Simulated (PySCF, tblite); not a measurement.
**C₅H₆F₂GeO: geometry, infrared bands and NMR shifts**

Wanted: the infrared bands and NMR shifts of C₅H₆F₂GeO (`[F][GeH]([F])[O]C1=CC=CC1`), by calculation.

Programs: tblite 0.8.0 and PySCF 2.14.0, with density-fitted response routines of our own. Each step states its level of theory. These are calculated values for one molecule in the gas phase, unless marked as measured. Atoms count from 0, in the outputs and in this text.

### Step 1. The starting structure

15 atoms, charge 0, multiplicity 1; geometry from: force field or distance geometry start.

Bonds of the start (Å): F0–Ge1 1.73, Ge1–F2 1.78, Ge1–O3 1.80, O3–C4 1.40, C4–C5 1.33, C5–C6 1.45, C6–C7 1.32, C7–C8 1.49, C8–C4 1.49, Ge1–H9 1.56, C5–H10 1.08, C6–H11 1.11, C7–H12 1.11, C8–H13 1.11, C8–H14 1.10.

### Step 2. Optimising the geometry with GFN2-xTB

The job: settings as JSON, then the geometry in Å.

```
{"job": {"kind": "relax", "xc": "GFN2-xTB", "basis": "xTB"}, "charge": 0, "multiplicity": 1}
F      2.246600     1.549800     1.174300
Ge     2.680700     0.352100    -0.003500
F      3.046500    -1.211800     0.771800
O      1.336000     0.054900    -1.166700
C      0.024200     0.026000    -0.677400
C     -0.516100     0.786700     0.269700
C     -1.913600     0.421900     0.429500
C     -2.184400    -0.545200    -0.421800
C     -0.989200    -0.911400    -1.231000
H      3.893000     0.826400    -0.855300
H     -0.038700     1.557900     0.859900
H     -2.626300     0.865200     1.148300
H     -3.157900    -1.051900    -0.554800
H     -1.141100    -0.790600    -2.326500
H     -0.664200    -1.922000    -0.944000
```

The run is started by

```sh
OMP_NUM_THREADS=1 python probes_run.py task.json out
```

This one command runs all jobs of the session in turn.

The log of the run:

```text
step      E/eV     max force
  0    -796.89009    2.323
  1    -796.99552    1.575
  2    -797.07173    0.668
  3    -797.13561    0.616
  4    -797.15168    0.524
  5    -797.17471    0.286
  6    -797.18036    0.241
  7    -797.18877    0.305
  8    -797.19708    0.245
  9    -797.20168    0.164
 10    -797.20594    0.162
 11    -797.20929    0.178
 12    -797.21235    0.199
 13    -797.21515    0.155
 14    -797.21794    0.147
 15    -797.22051    0.126
 16    -797.22311    0.143
 17    -797.22593    0.166
 18    -797.22899    0.148
 19    -797.23246    0.172
 20    -797.23637    0.174
 21    -797.24030    0.184
 22    -797.24352    0.146
 23    -797.24569    0.107
 24    -797.24704    0.095
 25    -797.24822    0.113
 26    -797.24946    0.125
 27    -797.25060    0.085
 28    -797.25151    0.072
 29    -797.25217    0.064
 30    -797.25260    0.050
 31    -797.25288    0.040
 32    -797.25311    0.046
 33    -797.25338    0.047
 34    -797.25370    0.060
 35    -797.25405    0.061
 36    -797.25433    0.037
 37    -797.25453    0.027
 38    -797.25465    0.032
 39    -797.25476    0.040
 40    -797.25488    0.040
 41    -797.25503    0.030
 42    -797.25517    0.030
 43    -797.25529    0.031
 44    -797.25540    0.030
 45    -797.25552    0.025
 46    -797.25563    0.021
 47    -797.25571    0.022
 48    -797.25576    0.022
 49    -797.25582    0.021
 50    -797.25591    0.022
 51    -797.25602    0.026
 52    -797.25611    0.023
 53    -797.25617    0.017
 54    -797.25623    0.017
 55    -797.25629    0.018
 56    -797.25635    0.022
 57    -797.25642    0.025
 58    -797.25653    0.027
 59    -797.25670    0.039
 60    -797.25690    0.038
 61    -797.25704    0.028
 62    -797.25714    0.030
 63    -797.25725    0.032
 64    -797.25747    0.047
 65    -797.25793    0.079
 66    -797.25873    0.104
 67    -797.25973    0.100
 68    -797.26090    0.084
 69    -797.26213    0.090
 70    -797.26328    0.105
 71    -797.26247    0.205
 72    -797.26552    0.086
 73    -797.26664    0.061
 74    -797.26750    0.138
 75    -797.26913    0.069
 76    -797.26980    0.067
 77    -797.26999    0.164
 78    -797.27203    0.063
 79    -797.27274    0.054
 80    -797.27408    0.079
 81    -797.27461    0.072
 82    -797.27522    0.058
 83    -797.27586    0.046
 84    -797.27637    0.074
 85    -797.27691    0.096
 86    -797.27775    0.103
 87    -797.27839    0.074
 88    -797.27888    0.043
 89    -797.27913    0.051
 90    -797.27943    0.044
 91    -797.27966    0.058
 92    -797.27981    0.025
 93    -797.27997    0.027
 94    -797.28007    0.035
 95    -797.28023    0.041
 96    -797.28048    0.043
 97    -797.28078    0.048
 98    -797.28114    0.048
 99    -797.28154    0.042
100    -797.28187    0.034
101    -797.28210    0.034
102    -797.28232    0.034
103    -797.28258    0.036
104    -797.28289    0.036
105    -797.28334    0.050
106    -797.28394    0.058
107    -797.28466    0.054
108    -797.28536    0.059
109    -797.28597    0.065
110    -797.28645    0.059
111    -797.28684    0.055
112    -797.28725    0.052
113    -797.28772    0.066
114    -797.28824    0.053
115    -797.28880    0.044
116    -797.28902    0.037
117    -797.28918    0.033
118    -797.28933    0.023
119    -797.28944    0.019
120    -797.28950    0.015
121    -797.28954    0.014
122    -797.28958    0.015
123    -797.28962    0.011
124    -797.28966    0.012
125    -797.28968    0.009
```

Hardware: 1 thread of Arm Neoverse N1, shared host.

The steps of the relaxation: (not every step is listed)

```tsv
step	energy from step 0 (eV)	largest force (eV/Å)
0	0.0000	2.3232
1	-0.1054	1.5748
2	-0.1816	0.6684
3	-0.2455	0.6161
4	-0.2616	0.5243
5	-0.2846	0.2859
6	-0.2903	0.2412
7	-0.2987	0.3047
8	-0.3070	0.2455
19	-0.3424	0.1719
30	-0.3625	0.0503
41	-0.3649	0.0295
52	-0.3660	0.0233
63	-0.3672	0.0319
74	-0.3774	0.1385
85	-0.3868	0.0958
96	-0.3904	0.0429
107	-0.3946	0.0545
118	-0.3992	0.0234
120	-0.3994	0.0151
121	-0.3995	0.0142
122	-0.3995	0.0150
123	-0.3995	0.0110
124	-0.3996	0.0123
125	-0.3996	0.0088
```

Distances of close pairs at the start and the end, largest changes first:

```tsv
bond	before (Å)	after (Å)	change (Å)
Ge1–O3	1.803	1.709	-0.094
Ge1–H9	1.556	1.475	-0.081
Ge1–F2	1.783	1.724	-0.060
C7–H12	1.106	1.074	-0.032
C6–H11	1.105	1.075	-0.030
O3–C4	1.400	1.371	-0.029
C6–C7	1.317	1.339	+0.023
C8–H13	1.113	1.091	-0.021
```

The next job starts from the end point, and lists it.

### Step 3. Harmonic vibrations with GFN2-xTB

The job: settings as JSON, then the geometry in Å.

```
{"job": {"kind": "ir", "xc": "GFN2-xTB", "basis": "xTB"}, "charge": 0, "multiplicity": 1}
F      2.671411     2.100540     0.141088
Ge     2.762269     0.394960    -0.094192
F      2.911256    -0.155615     1.532390
O      1.344413    -0.210103    -0.831415
C      0.023640    -0.138076    -0.471052
C     -0.547065     0.444462     0.593171
C     -1.977252     0.234527     0.515593
C     -2.272808    -0.468808    -0.585178
C     -1.017760    -0.782589    -1.334534
H      3.916857     0.008653    -0.925988
H     -0.032367     0.977615     1.374761
H     -2.670128     0.601957     1.250475
H     -3.244185    -0.780281    -0.920491
H     -1.021523    -0.362514    -2.341545
H     -0.851176    -1.856737    -1.430649
```

The log of the run:

```text
mode    cm-1     km/mol
  1      29.9      0.07
  2      44.8      1.74
  3      68.1      3.79
  4     161.9      5.85
  5     176.1     18.92
  6     206.2     46.19
  7     256.2     24.31
  8     304.2     27.99
  9     389.5      0.50
 10     478.1     57.99
 11     497.0    139.84
 12     499.9      4.28
 13     500.3     47.01
 14     531.2     36.59
 15     593.4    131.94
 16     696.2    108.31
 17     722.6     36.74
 18     783.3      2.68
 19     824.2      8.73
 20     861.4      0.16
 21     903.8      0.28
 22     926.8    102.97
 23    1009.5     16.58
 24    1040.2     12.93
 25    1045.7      0.71
 26    1110.0      3.89
 27    1174.7     75.95
 28    1203.9     40.12
 29    1271.4     95.92
 30    1326.3     14.84
 31    1389.4     34.18
 32    1575.9    104.06
 33    1653.1    103.43
 34    2113.8    114.46
 35    2967.7      7.71
 36    2988.4      7.54
 37    3106.9     24.42
 38    3135.0     15.34
 39    3150.3     34.50
```

Hardware: 1 thread of Arm Neoverse N1, shared host.

Which atoms move in the most intense modes:

```tsv
cm⁻¹	km/mol	atoms
497	139.8	F2 34 %, F0 34 %, Ge1 22 %
593	131.9	H9 68 %, O3 21 %
696	108.3	O3 48 %, C4 13 %
927	103.0	C8 33 %, C5 19 %, O3 18 %
1271	95.9	C8 35 %, C4 32 %
1576	104.1	C7 35 %, C6 29 %, C4 21 %
1653	103.4	C4 37 %, C5 28 %, C6 16 %, C7 13 %
2114	114.5	H9 99 %
```

### Step 4. Nuclear shieldings: PBE0/pcSseg-1

Same as in step 3 but for these lines:

```diff
@@ -1,2 +1,2 @@
-{"job": {"kind": "ir", "xc": "GFN2-xTB", "basis": "xTB"}, "charge": 0, "multiplicity": 1}
+{"job": {"kind": "nmr", "xc": "PBE0", "basis": "pcSseg-1"}, "charge": 0, "multiplicity": 1}
 F      2.671411     2.100540     0.141088
```

Level: GIAO PBE0/pcSseg-1 NMR shielding, non-relativistic, gas phase.

The log of the run:

```text
coarse grid: 63928 points
cycle   1  E = -2544.8585029978  dE =  8.014e-01  |g| = 1.338e+00  |ddm| = 3.877e+00
cycle   2  E = -2544.5878706474  dE =  2.706e-01  |g| = 1.897e+00  |ddm| = 1.886e+00
cycle   3  E = -2545.0795559086  dE = -4.917e-01  |g| = 1.657e-01  |ddm| = 1.198e+00
cycle   4  E = -2545.0828650006  dE = -3.309e-03  |g| = 7.529e-02  |ddm| = 1.231e-01
cycle   5  E = -2545.0836530839  dE = -7.881e-04  |g| = 1.659e-02  |ddm| = 4.905e-02
cycle   6  E = -2545.0836931031  dE = -4.002e-05  |g| = 5.840e-03  |ddm| = 1.391e-02
cycle   7  E = -2545.0836990397  dE = -5.937e-06  |g| = 1.576e-03  |ddm| = 6.014e-03
final grid: 135728 points
cycle   8  E = -2545.0836776477  dE =  1.456e-06  |g| = 2.940e-03  |ddm| = 4.195e-03
cycle   9  E = -2545.0836719267  dE =  5.721e-06  |g| = 5.658e-03  |ddm| = 7.296e-03
cycle  10  E = -2545.0836797671  dE = -7.840e-06  |g| = 3.720e-04  |ddm| = 4.834e-03
cycle  11  E = -2545.0836797904  dE = -2.329e-08  |g| = 3.702e-05  |ddm| = 2.363e-04
cycle  12  E = -2545.0836797907  dE = -2.360e-10  |g| = 6.571e-06  |ddm| = 3.051e-05
converged SCF energy = -2545.0836797907

GIAO shielding tensors (ppm)
atom      isotropic    diamagn.    paramagn.     s11        s22        s33       span
  0 F      330.335     476.101    -145.766    261.629    327.701    401.674    140.045
  1 Ge    1384.885    2754.615   -1369.730   1328.033   1383.841   1442.781    114.748
  2 F      330.755     476.484    -145.729    262.256    328.278    401.730    139.474
  3 O      202.094     403.916    -201.822    117.069    220.228    268.985    151.917
  4 C       15.417     252.208    -236.792    -74.211     42.953     77.509    151.720
  5 C       69.818     256.550    -186.731    -13.523     80.444    142.534    156.057
  6 C       47.883     252.795    -204.912    -56.992     53.316    147.324    204.316
  7 C       58.174     256.450    -198.276    -47.011     69.112    152.420    199.431
  8 C      142.866     249.960    -107.094    135.423    135.465    157.710     22.287
  9 H       26.270      26.563      -0.293     18.990     20.150     39.670     20.680
 10 H       25.596      34.140      -8.544     22.778     24.406     29.603      6.825
 11 H       25.098      30.689      -5.591     23.713     24.484     27.098      3.385
 12 H       25.688      30.518      -4.830     24.066     25.785     27.213      3.148
 13 H       28.614      28.983      -0.369     24.055     27.785     34.001      9.946
 14 H       28.612      29.269      -0.657     24.056     27.785     33.996      9.940
```

It took 70 s on 1 thread of Arm Neoverse N1, shared host; peak memory 1 GiB.

The references, computed at this level on geometries of the same kind, shield at (ppm): 1H TMS 31.72, 13C TMS 186.9, 19F CFCl3 170.9, 17O H2O 336.1, 73Ge GeMe4 1331. Their shielding less the atom's gives the shift. The references are single molecules in the gas phase, so shifts against H2O, NH3, PH3, H3PO4 or CFCl3 are not on the usual liquid scales and can be off by tens of ppm. Atoms listed in one row are averaged.

```tsv
atoms	environment	σ (ppm)	δ (ppm)
C4	alkene carbon bearing oxygen	15.4	171.5
C6	alkene CH	47.9	139.0
C7	alkene CH	58.2	128.8
C5	β carbon of an enol-ether or enamine type C=C	69.8	117.1
C8	allylic sp3 CH2	142.9	44.1
H11	hydrogen on an alkene CH	25.10	6.62
H10	hydrogen on a β carbon of an enol-ether or enamine type C=C	25.60	6.12
H12	hydrogen on an alkene CH	25.69	6.03
H9	hydrogen on a germanium bonded to 2 F, O	26.27	5.45
H13, H14	hydrogen on an allylic sp3 CH2	28.61	3.10
F0, F2	fluorine bonded to Ge	330.5	-159.6
Ge1	germanium bonded to 2 F, O, H	1385	-54
O3	oxygen bonded to C, Ge	202.1	134.0
```

Charges from the same density, by scheme (e):

```tsv
atoms	Mulliken	IAO	Hirshfeld	ESP fit
F0, F2	-0.48	-0.51	-0.24	-0.35
Ge1	1.38	1.52	0.64	1.02
O3	-0.72	-0.56	-0.21	-0.56
C4	0.15	0.20	0.07	0.41
C5	-0.12	-0.24	-0.09	-0.32
C6	-0.05	-0.15	-0.06	-0.20
C7	-0.18	-0.18	-0.06	-0.29
C8	-0.11	-0.29	-0.08	-0.07
```

Mayer bond orders: F0–Ge1 0.82, Ge1–F2 0.82, Ge1–O3 0.86, O3–C4 0.87, C4–C5 1.73, C5–C6 1.09, C6–C7 1.77, C7–C8 1.05, C8–C4 1.08.

Ring of atoms C4, C5, C6, C7, C8: NICS(0) -3.4, NICS(1) -4.5, NICS(1)zz -7.6 ppm (means of both faces).

### Step 5. Results

| quantity | value |
| --- | --- |
| strongest single infrared mode (GFN2-xTB) | 497 cm⁻¹, 140 km/mol |
| zero-point energy (GFN2-xTB) | 59.6 kcal/mol |
| 13C shifts against TMS (PBE0/pcSseg-1) | 171.5, 139.0, 128.8, 117.1, 44.1 ppm |
| 1H shifts against TMS (PBE0/pcSseg-1, means over atoms taken as alike) | 6.62, 6.12, 6.03, 5.45, 3.10 ppm |
| 19F shifts against CFCl3 (PBE0/pcSseg-1, means over atoms taken as alike) | -159.6 ppm |
| 73Ge shifts against GeMe4 (PBE0/pcSseg-1) | -54 ppm |
| 17O shifts against H2O (PBE0/pcSseg-1) | 134.0 ppm |

What this shows: The optimisation took 125 steps and gained 0.400 eV; among the close pairs (by a distance rule), Ge1–O3 changed most, from 1.803 to 1.709 Å. No mode is imaginary among the 39: a minimum at this level. GFN2-xTB is a fitted tight-binding method: band positions and strengths are rough. Its intensities can rank the bands wrongly. Spin-orbit coupling is left out, which matters for shieldings and couplings at and beside the heavy atoms.
